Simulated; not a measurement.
# Zn2Pd: what a guessed cell relaxes into

The task: take a trial cell of Zn2Pd to zero force and stress.

Computed with an electronic-structure code (DFT PBE, scalar-relativistic, plane waves, PAW, unless a step's input says otherwise).

## 1. The starting structure

Symmetry: Fm-3m, No. 225, cubic system. Conventional cell: a = 5.873 Å, b = 5.873 Å, c = 5.873 Å, α = 90.00°, β = 90.00°, γ = 90.00°. Zn (site symmetry -43m) is surrounded by 4 Pd at 2.54 Å. Pd (site symmetry m-3m) is surrounded by 8 Zn at 2.54 Å.

As a file:

```cif
data_structure
_symmetry_space_group_name_H-M 'P 1'
_symmetry_Int_Tables_number 1
_cell_length_a 4.1526
_cell_length_b 4.1526
_cell_length_c 4.1526
_cell_angle_alpha 60.000
_cell_angle_beta 60.000
_cell_angle_gamma 60.000
_cell_volume 50.63
loop_
_atom_site_label
_atom_site_type_symbol
_atom_site_fract_x
_atom_site_fract_y
_atom_site_fract_z
_atom_site_occupancy
Zn1 Zn 0.25000 0.25000 0.25000 1
Zn2 Zn 0.75000 0.75000 0.75000 1
Pd1 Pd 0.00000 0.00000 0.00000 1
```

Recipe of the guess: species swapped into a database cell of Be2B (Fm-3m, No. 225), with Zn on the Be sites and Pd on the B sites. The dimensions are guesses.

## 2. The guess as it stands, on a coarse mesh

Contents of input.yaml:

```yaml
crystal:
  lattice:
    - [0.0, 2.93631166, 2.93631166]
    - [2.93631166, 0.0, 2.93631166]
    - [2.93631166, 2.93631166, 0.0]
  atoms:
    - { symbol: Zn, position: [0.25, 0.25, 0.25] }
    - { symbol: Zn, position: [0.75, 0.75, 0.75] }
    - { symbol: Pd, position: [0.0, 0.0, 0.0] }
basis:
  ecutwfc: 420
kpoints:
  mp_grid: { grid: [6, 6, 6] }
hamiltonian:
  xc: pbe
scf:
  occupations: { method: gaussian, width: 0.1 }
  lower_state_search: "off"
output:
  forces: true
  stress: true
  eigenvalues: true
```

Run with:

```
$ dft run input.yaml --threads 1 --pin off --max-ram 2048MiB --backend cpu --events-out ev --progress --plain --runs-dir out
```

What it wrote (excerpt; [...] marks lines left out):

```text
Warning: RAYON_NUM_THREADS=1 ignored (pool sized by the plan → 1); use --threads N
[...]
Pseudopotentials: kind: paw
Pseudopotential: Zn, paw, valence charge 12, recommended cutoff 420 eV (normal), Zn.paw
Pseudopotential: Pd, paw, valence charge 18, recommended cutoff 420 eV (normal), Pd.paw
Functional definition: PBE
[...]
Crystal: 3 atoms, lattice volume = 50.633 Å³
Basis set: ecut = 420 eV, 965 PW (Γ), exchange–correlation on 60×60×60 points (8 copies of the dense FFT grid, shifted against one another)
Bands: 26, of which v1, the nominal top of the filled ones, is band 21 counted from 1 (20 counted from 0)
Symmetry: 48 space group operations
Space group: Fm-3m (ITA 225), of the structure as read, at distance tolerance 3.7e-5 Å
k-points: 16 of 216
[...]
SCF iter   1: F=—  HF=-13611.532777 eV  |F-HF|=—  |Δ(HF+E_count)|=         —  Δρ=5.51e-3  dr2=2.07e-2  ethr=1.77e-3  ⟨swp⟩=5.3  Hψ=1730  notcnv=0
[...]
SCF iter   7: F=-13611.530074 eV  HF=-13611.530074 eV  |F-HF|=3.77e-9  |Δ(HF+E_count)|=   1.31e-7  Δρ=1.17e-5  dr2=4.07e-8  ethr=2.38e-10  ⟨swp⟩=5.6  Hψ=2047  notcnv=0
[...]
SCF converged after 7 iterations
Free energy (F): -13611.530074 eV
[...]
E sigma→0 (E₀):  -13611.520948 eV
Entropy (-TS):   -0.018253 eV (-6.084 meV/atom)
Fermi energy:    11.764010 eV
[...]
--- Forces (eV/Å), atoms counted from 1 ---
  atom   1  Zn     0.00000000    -0.00000000     0.00000000
  atom   2  Zn     0.00000000    -0.00000000    -0.00000000
  atom   3  Pd    -0.00000000     0.00000000    -0.00000000
[...]
--- Stress (GPa, compression-positive) ---
        4.678818       0.000000      -0.000000
        0.000000       4.678818      -0.000000
        0.000000      -0.000000       4.678818
  P = ⅓ Tr σ = 4.6788 GPa (46.788 kbar)
--- Band table (eV; the first three rows and the last of 16) ---
  k-point 0: bands = ["-72.8667", "-38.6160", "-38.6160", "-38.6160", "3.2619", "4.4029", "4.4029", "4.6900", "4.6900", "4.6900", "5.0696", "5.0696", "5.0696", "5.4179", "5.4179", "8.0612", "8.0612", "8.0612", "9.2380", "9.2380", "16.2059", "18.2044", "18.2044", "18.2044", "19.2450", "19.2450"]
[...]
```

Run time: 1.1 s. Hardware: 1 thread of Arm Neoverse V2, shared host; peak memory 0.3 GiB.

From the probe: pressure 4.7 GPa, largest force 0.00 eV/Å, gap on this mesh none (metal). A cheap, loose relaxation comes first.

## 3. Rough relaxation on the coarse mesh

input.yaml, as its differences from that of step 2:

```diff
@@ -22 +22,6 @@
   eigenvalues: true
+relax:
+  adjacent_minimum: "off"
+  f_tol: 0.04
+  max_steps: 70
+  cell: { stress_tol: 0.4 }
```

Run with:

```
$ dft run input.yaml --threads 1 --pin off --max-ram 2048MiB --backend cpu --events-out ev --progress --plain --runs-dir out
```

What it wrote:

```text
Warning: RAYON_NUM_THREADS=1 ignored (pool sized by the plan → 1); use --threads N
Engine: dft, aarch64-unknown-linux-gnu
[... 4 set-up lines as earlier in the session ...]
  parameter kappa = 0.804
  parameter beta = 0.06672455060314922
  exchange = pbe_x(kappa = kappa, mu = beta*pi^2/3)
  correlation = pbe_c(beta = beta)
Crystal: 3 atoms, lattice volume = 50.633 Å³
Basis set: ecut = 420 eV, 965 PW (Γ), exchange–correlation on 60×60×60 points (8 copies of the dense FFT grid, shifted against one another)
Bands: 26, of which v1, the nominal top of the filled ones, is band 21 counted from 1 (20 counted from 0)
[... 2 set-up lines as earlier in the session ...]
k-points: 16 of 216
Non-local potential: Zn, projectors of the file, l = 0: 2, l = 1: 2, l = 2: 3, l = 3: 1
Non-local potential: Pd, projectors of the file, l = 0: 2, l = 1: 2, l = 2: 2, l = 3: 1
PAW form: soft (Blöchl's): semilocal exchange-correlation on the pseudo side does not see the compensation charge
PAW one-centre angular grid: Zn, 590 points (default); XC on 64 Gauss nodes
PAW one-centre angular grid: Pd, 590 points (default); XC on 64 Gauss nodes
Initial density: superposition of atomic densities (neutral atoms: chi_scale 0, normalization atom), corrected by the library's trained network
Initial wavefunctions: pseudopotential atomic-orbital guess
Functional: x = pbe(κ = 0.804, μ = 0.2195149727645171), c = pbe(β = 0.06672455060314922)
SCF iter   1: F=—  HF=-13611.532777 eV  |F-HF|=—  |Δ(HF+E_count)|=         —  Δρ=5.51e-3  dr2=2.07e-2  ethr=1.77e-3  ⟨swp⟩=5.3  Hψ=1730  notcnv=0
preconditioner: auto → LDOS  [metal: Δε(μ)=0.070 eV  Ē_g=10.583 eV  σ=0.100 eV  W_gap=0.35  n_scr=14 (ndim 8)  ℏωp=30.4 eV  f_vac=0.035  D(μ)=3.37/eV (n_scr^D=26)  β→1.0]
SCF iter   2: F=—  HF=-13611.530349 eV  |F-HF|=—  |Δ(HF+E_count)|=   2.43e-3  Δρ=2.07e-3  dr2=1.52e-3  ethr=4.92e-5  ⟨swp⟩=2.5  Hψ=797  notcnv=0
SCF iter   3: F=—  HF=-13611.530498 eV  |F-HF|=—  |Δ(HF+E_count)|=   1.49e-4  Δρ=1.83e-3  dr2=2.14e-3  ethr=3.61e-6  ⟨swp⟩=2.0  Hψ=737  notcnv=0  defer=2
SCF iter   4: F=—  HF=-13611.530181 eV  |F-HF|=—  |Δ(HF+E_count)|=   3.17e-4  Δρ=9.63e-4  dr2=2.46e-4  ethr=3.61e-6  ⟨swp⟩=2.0  Hψ=672  notcnv=0
SCF iter   5: F=—  HF=-13611.530080 eV  |F-HF|=—  |Δ(HF+E_count)|=   1.02e-4  Δρ=3.01e-4  dr2=3.06e-5  ethr=5.86e-7  ⟨swp⟩=2.0  Hψ=671  notcnv=0  defer=2
SCF iter   6: F=—  HF=-13611.530074 eV  |F-HF|=—  |Δ(HF+E_count)|=   5.78e-6  Δρ=6.94e-5  dr2=1.96e-6  ethr=7.28e-8  ⟨swp⟩=2.0  Hψ=580  notcnv=0
SCF iter   7: F=-13611.530074 eV  HF=-13611.530074 eV  |F-HF|=3.76e-9  |Δ(HF+E_count)|=   1.31e-7  Δρ=1.17e-5  dr2=4.07e-8  ethr=2.38e-10  ⟨swp⟩=5.6  Hψ=2042  notcnv=0
SCF 1 converged in 7 iterations: F = -13611.530074 eV  dr2 = 4.07e-8
relax step   1: F+E_penalty+E_count = -13611.53007402 eV  Δ(F+E_penalty+E_count) = +0.000e0 eV  max|allowed force component| = 1.079e-17 eV/Å  Δτ_max = 0.0000 Å  P = +4.679 GPa  Ω = 50.633 Å³  (7 SCF iters, dr2 threshold 1.00e-7 eV, accepted)
Crystal: 3 atoms, lattice volume = 52.765 Å³
Initial density: handed on by an earlier stage of this run
Initial wavefunctions: those handed on with the density
iter 1 solved again at ethr=8.85e-5 eV; its pass at ethr=3.10e-3 eV (dr2=3.72e-2 eV) is discarded
SCF iter   1: F=—  HF=-13611.570168 eV  |F-HF|=—  |Δ(HF+E_count)|=         —  Δρ=6.46e-3  dr2=3.73e-2  ethr=8.85e-5  ⟨swp⟩=1.1  Hψ=2330  notcnv=0
preconditioner: auto → LDOS  [metal: Δε(μ)=0.040 eV  Ē_g=10.422 eV  σ=0.100 eV  W_gap=0.21  n_scr=14 (ndim 8)  ℏωp=29.8 eV  f_vac=0.040  D(μ)=4.20/eV (n_scr^D=58)  β→1.0]
SCF iter   2: F=—  HF=-13611.564169 eV  |F-HF|=—  |Δ(HF+E_count)|=   6.00e-3  Δρ=3.06e-3  dr2=5.35e-3  ethr=8.85e-5  ⟨swp⟩=2.5  Hψ=608  notcnv=0
SCF iter   3: F=—  HF=-13611.564519 eV  |F-HF|=—  |Δ(HF+E_count)|=   3.50e-4  Δρ=3.44e-3  dr2=4.90e-3  ethr=1.27e-5  ⟨swp⟩=2.0  Hψ=692  notcnv=0
SCF iter   4: F=—  HF=-13611.563114 eV  |F-HF|=—  |Δ(HF+E_count)|=   1.40e-3  Δρ=1.38e-3  dr2=1.22e-3  ethr=1.17e-5  ⟨swp⟩=2.0  Hψ=615  notcnv=0
SCF iter   5: F=—  HF=-13611.562876 eV  |F-HF|=—  |Δ(HF+E_count)|=   2.38e-4  Δρ=3.60e-4  dr2=3.10e-5  ethr=2.89e-6  ⟨swp⟩=2.6  Hψ=791  notcnv=0
SCF iter   6: F=—  HF=-13611.562897 eV  |F-HF|=—  |Δ(HF+E_count)|=   2.12e-5  Δρ=4.76e-5  dr2=5.73e-7  ethr=7.37e-8  ⟨swp⟩=2.0  Hψ=581  notcnv=0
SCF iter   7: F=-13611.562898 eV  HF=-13611.562898 eV  |F-HF|=3.85e-8  |Δ(HF+E_count)|=   1.24e-6  Δρ=8.77e-6  dr2=5.19e-8  ethr=7.14e-10  ⟨swp⟩=7.1  Hψ=1957  notcnv=0
SCF 2 converged in 7 iterations: F = -13611.562898 eV  dr2 = 5.19e-8
relax step   2: F+E_penalty+E_count = -13611.56289845 eV  Δ(F+E_penalty+E_count) = -3.282e-2 eV  max|allowed force component| = 1.372e-16 eV/Å  Δτ_max = 0.0000 Å  P = +0.627 GPa  Ω = 52.765 Å³  energy of the carried Pulay correction = -1.391e-3 eV  (7 SCF iters, dr2 threshold 3.00e-7 eV, accepted)
Crystal: 3 atoms, lattice volume = 53.112 Å³
Basis set: ecut = 420 eV, 1037 PW (Γ), exchange–correlation on 60×60×60 points (8 copies of the dense FFT grid, shifted against one another)
iter 1 solved again at ethr=1.93e-6 eV; its pass at ethr=3.10e-3 eV (dr2=8.12e-4 eV) is discarded
SCF iter   1: F=—  HF=-13611.563593 eV  |F-HF|=—  |Δ(HF+E_count)|=         —  Δρ=1.03e-3  dr2=9.59e-4  ethr=1.93e-6  ⟨swp⟩=2.1  Hψ=1943  notcnv=0
preconditioner: auto → LDOS  [metal: Δε(μ)=0.069 eV  Ē_g=10.295 eV  σ=0.100 eV  W_gap=0.35  n_scr=14 (ndim 8)  ℏωp=29.7 eV  f_vac=0.043  D(μ)=3.95/eV (n_scr^D=58)  β→1.0]
SCF iter   2: F=—  HF=-13611.563439 eV  |F-HF|=—  |Δ(HF+E_count)|=   1.54e-4  Δρ=4.50e-4  dr2=1.21e-4  ethr=1.93e-6  ⟨swp⟩=2.4  Hψ=600  notcnv=0
SCF iter   3: F=—  HF=-13611.563454 eV  |F-HF|=—  |Δ(HF+E_count)|=   1.52e-5  Δρ=5.55e-4  dr2=1.26e-4  ethr=2.87e-7  ⟨swp⟩=2.0  Hψ=690  notcnv=0
SCF iter   4: F=—  HF=-13611.563426 eV  |F-HF|=—  |Δ(HF+E_count)|=   2.81e-5  Δρ=3.03e-4  dr2=4.58e-5  ethr=2.87e-7  ⟨swp⟩=2.0  Hψ=630  notcnv=0
SCF iter   5: F=—  HF=-13611.563412 eV  |F-HF|=—  |Δ(HF+E_count)|=   1.39e-5  Δρ=3.91e-5  dr2=4.97e-7  ethr=1.09e-7  ⟨swp⟩=2.0  Hψ=676  notcnv=0
SCF iter   6: F=-13611.563413 eV  HF=-13611.563413 eV  |F-HF|=1.59e-8  |Δ(HF+E_count)|=   3.50e-7  Δρ=5.63e-6  dr2=6.83e-9  ethr=7.14e-10  ⟨swp⟩=5.8  Hψ=1865  notcnv=0
SCF 3 converged in 6 iterations: F = -13611.563413 eV  dr2 = 6.83e-9
relax step   3: F+E_penalty+E_count = -13611.56341260 eV  Δ(F+E_penalty+E_count) = -5.142e-4 eV  max|allowed force component| = 1.342e-16 eV/Å  Δτ_max = 0.0000 Å  P = +0.057 GPa  Ω = 53.112 Å³  energy of the carried Pulay correction = -1.611e-3 eV  (6 SCF iters, dr2 threshold 3.00e-7 eV, accepted)
Initial wavefunctions: pseudopotential atomic-orbital guess (no wavefunctions were taken with the density)
iter 1 solved again at ethr=4.66e-8 eV; its pass at ethr=3.10e-3 eV (dr2=1.96e-5 eV) is discarded
SCF iter   1: F=—  HF=-13611.563075 eV  |F-HF|=—  |Δ(HF+E_count)|=         —  Δρ=6.24e-4  dr2=5.92e-6  ethr=4.66e-8  ⟨swp⟩=3.3  Hψ=2879  notcnv=0
preconditioner: auto → LDOS  [metal: Δε(μ)=0.072 eV  Ē_g=10.294 eV  σ=0.100 eV  W_gap=0.36  n_scr=14 (ndim 8)  ℏωp=29.7 eV  f_vac=0.043  D(μ)=3.89/eV (n_scr^D=50)  β→1.0]
SCF iter   2: F=—  HF=-13611.564946 eV  |F-HF|=—  |Δ(HF+E_count)|=   1.87e-3  Δρ=1.60e-4  dr2=7.67e-6  ethr=1.41e-8  ⟨swp⟩=2.1  Hψ=696  notcnv=0
SCF iter   3: F=—  HF=-13611.564935 eV  |F-HF|=—  |Δ(HF+E_count)|=   1.15e-5  Δρ=1.34e-4  dr2=4.91e-6  ethr=1.41e-8  ⟨swp⟩=2.1  Hψ=695  notcnv=0
SCF iter   4: F=—  HF=-13611.564935 eV  |F-HF|=—  |Δ(HF+E_count)|=   7.28e-7  Δρ=5.38e-5  dr2=8.22e-7  ethr=1.17e-8  ⟨swp⟩=2.0  Hψ=578  notcnv=0
SCF iter   5: F=—  HF=-13611.564937 eV  |F-HF|=—  |Δ(HF+E_count)|=   1.62e-6  Δρ=1.15e-5  dr2=3.78e-8  ethr=1.96e-9  ⟨swp⟩=2.0  Hψ=591  notcnv=0
SCF iter   6: F=—  HF=-13611.564937 eV  |F-HF|=—  |Δ(HF+E_count)|=   3.18e-8  Δρ=2.43e-6  dr2=2.85e-9  ethr=9.00e-11  ⟨swp⟩=2.0  Hψ=616  notcnv=0
SCF iter   7: F=-13611.564937 eV  HF=-13611.564937 eV  |F-HF|=9.46e-11  |Δ(HF+E_count)|=  1.46e-11  Δρ=2.61e-7  dr2=2.21e-11  ethr=4.57e-12  ⟨swp⟩=4.4  Hψ=1514  notcnv=0
SCF 4 converged in 7 iterations: F = -13611.564937 eV  dr2 = 2.21e-11
relax step   4: F+E_penalty+E_count = -13611.56493709 eV  Δ(F+E_penalty+E_count) = -1.524e-3 eV  max|allowed force component| = 1.264e-16 eV/Å  Δτ_max = 0.0000 Å  P = +0.035 GPa  Ω = 53.112 Å³  stress off target by 3.54e-2 GPa  SCF on the basis re-selected at this cell (its energy is not comparable with the rows above)  (7 SCF iters)
basis re-selected at this cell: Δ(F+E_penalty+E_count) = -1.524e-3 eV, ΔP = -0.022 GPa vs the last step (what re-selecting the basis moved, of the pressure what is left beyond the Pulay correction that the steps carried, after the strain that the cell walked since its last selection, with what the two solves' SCF thresholds leave and, on support functions, any second-order correction that the steps lacked; it is no measure of the basis error at this ecutwfc). This SCF's stress stands 3.54e-2 GPa from its target on what of the cell is left free (relax.cell.stress_tol is 4.00e-1 GPa) and its largest allowed force component is 1.26e-16 eV/Å (relax.f_tol is 4.00e-2 eV/Å): within both
SCF converged after 7 iterations
Free energy (F): -13611.564937 eV
Harris-Foulkes:  -13611.564937 eV  (|F-HF|=9.46e-11)
Internal energy: -13611.545487 eV  (E = F + TS)
E sigma→0 (E₀):  -13611.555212 eV
Entropy (-TS):   -0.019450 eV (-6.483 meV/atom)
Fermi energy:    10.989623 eV
--- Per-component energies (eV) ---
  E_band       = -188.795367
  E_kinetic    = 776.982053
  E_local      = -5792.884588  (includes V_loc(G=0)·N_el)
  E_nonlocal   = 1440.761428
  E_hartree    = 2410.579628
  E_xc         = -443.320100
  E_vxc        = -315.712400  (∫ρ·V_xc dr)
  E_paw        = -7403.223754  (= ΣΔE_a)
  E_vpaw       = -1119.100558  (= ΣTr[D̂ρ^β])
  E_aug_tail   = -0.000574  (compensation charges beyond the density's cutoff)
  E_ewald      = -4600.439580
  E_smearing   = -0.019450  (= −TS)
  E_closure    = 0.000000  (closes the sum)
  Σ components = -13611.564937   (vs F -13611.564937, Δ=0.00e0)
--- Forces (eV/Å), atoms counted from 1 ---
  atom   1  Zn    -0.00000000     0.00000000     0.00000000
  atom   2  Zn     0.00000000    -0.00000000    -0.00000000
  atom   3  Pd     0.00000000    -0.00000000     0.00000000
  max |Σ_I F_I| component: 3.24e-17 eV/Å
--- Stress (GPa, compression-positive) ---
        0.035415       0.000000       0.000000
        0.000000       0.035415       0.000000
        0.000000       0.000000       0.035415
  P = ⅓ Tr σ = 0.0354 GPa (0.354 kbar)
--- Band table (eV; the first three rows and the last of 16) ---
  k-point 0: bands = ["-73.5052", "-39.2498", "-39.2498", "-39.2498", "2.8079", "3.7762", "3.7762", "4.0227", "4.0227", "4.0227", "4.3780", "4.3780", "4.3780", "4.6822", "4.6822", "7.4794", "7.4794", "7.4794", "8.5736", "8.5736", "15.0881", "17.2076", "17.2076", "17.2076", "18.2400", "18.2400"]
  k-point 1: bands = ["-73.5052", "-39.2503", "-39.2499", "-39.2499", "3.1646", "3.8344", "3.8344", "4.0046", "4.0440", "4.0440", "4.3533", "4.3533", "4.4140", "4.6132", "4.6132", "7.2407", "7.6116", "7.6116", "8.5239", "8.5239", "13.5676", "16.1294", "16.1861", "16.1861", "18.5926", "18.5926"]
  k-point 2: bands = ["-73.5052", "-39.2513", "-39.2501", "-39.2501", "3.9191", "3.9908", "3.9908", "4.0953", "4.0953", "4.1032", "4.2888", "4.2888", "4.4521", "4.4521", "4.5732", "6.7878", "7.8102", "7.8102", "8.5106", "8.5106", "10.6321", "15.1319", "15.1319", "16.5192", "17.8445", "17.8445"]
  k-point 15: bands = ["-73.5051", "-39.2515", "-39.2509", "-39.2505", "3.8861", "3.8875", "3.9386", "4.1461", "4.1803", "4.1895", "4.2200", "4.2807", "4.4431", "4.5260", "6.8900", "7.0438", "7.2539", "8.1796", "8.4967", "9.0365", "9.5177", "10.2465", "11.1753", "16.2092", "18.3637", "19.9817"]
--- Relaxed structure (3 steps of the walk, 3 accepted, 1 SCFs on fresh bases) ---
  F+E_penalty+E_count = -13611.56493709 eV   max|allowed force component| = 1.264e-16 eV/Å   (the final SCF, on the basis selected at the relaxed cell)
  cell:  # Å, volume = 53.1115 Å³
    - [6.8787522444090475e-34, 2.9834555288314535, 2.9834555288314535]
    - [2.9834555288314535, -6.878752244409046e-34, 2.9834555288314535]
    - [2.9834555288314535, 2.9834555288314535, -1.528611609868677e-34]
  atoms:
    - { symbol: Zn, position: [0.25, 0.25, 0.25] }
    - { symbol: Zn, position: [0.75, 0.75, 0.75] }
    - { symbol: Pd, position: [2.842807306042526e-34, -3.131472097583365e-36, 4.2758828096093276e-35] }
```

Wall time 4.8 s (1 thread of Arm Neoverse V2, shared host); peak memory 0.32 GiB.

The steps of the relaxation:

| step | E - E(step 1) (eV/cell) | largest force component (eV/Å) | pressure (GPa) | volume (Å³) |
| --- | --- | --- | --- | --- |
| 1 | 0.0000 | 0.0000 | 4.68 | 50.63 |
| 2 | -0.0328 | 0.0000 | 0.63 | 52.77 |
| 3 | -0.0333 | 0.0000 | 0.06 | 53.11 |
| 4 | -0.0349 | 0.0000 | 0.04 | 53.11 |

Step 1 is the start. Step 4 repeats the geometry before it on a plane-wave basis chosen anew for that cell, so its energy need not be comparable with the rows above.

Lengths and angles in the start's conventional setting:

|  | before | after | change |
| --- | --- | --- | --- |
| a (Å) | 5.873 | 5.967 | +1.6 % |
| b (Å) | 5.873 | 5.967 | +1.6 % |
| c (Å) | 5.873 | 5.967 | +1.6 % |
| volume (Å³/atom) | 16.88 | 17.70 | +4.9 % |
| shortest distance (Å) | 2.543 | 2.584 | +1.6 % |
| space group (0.01 Å) | Fm-3m | Fm-3m | same |

Forces and stress were held to the start's 48 operations: a distortion of lower symmetry was not tested.

(Part 1 of 2 ends here.)
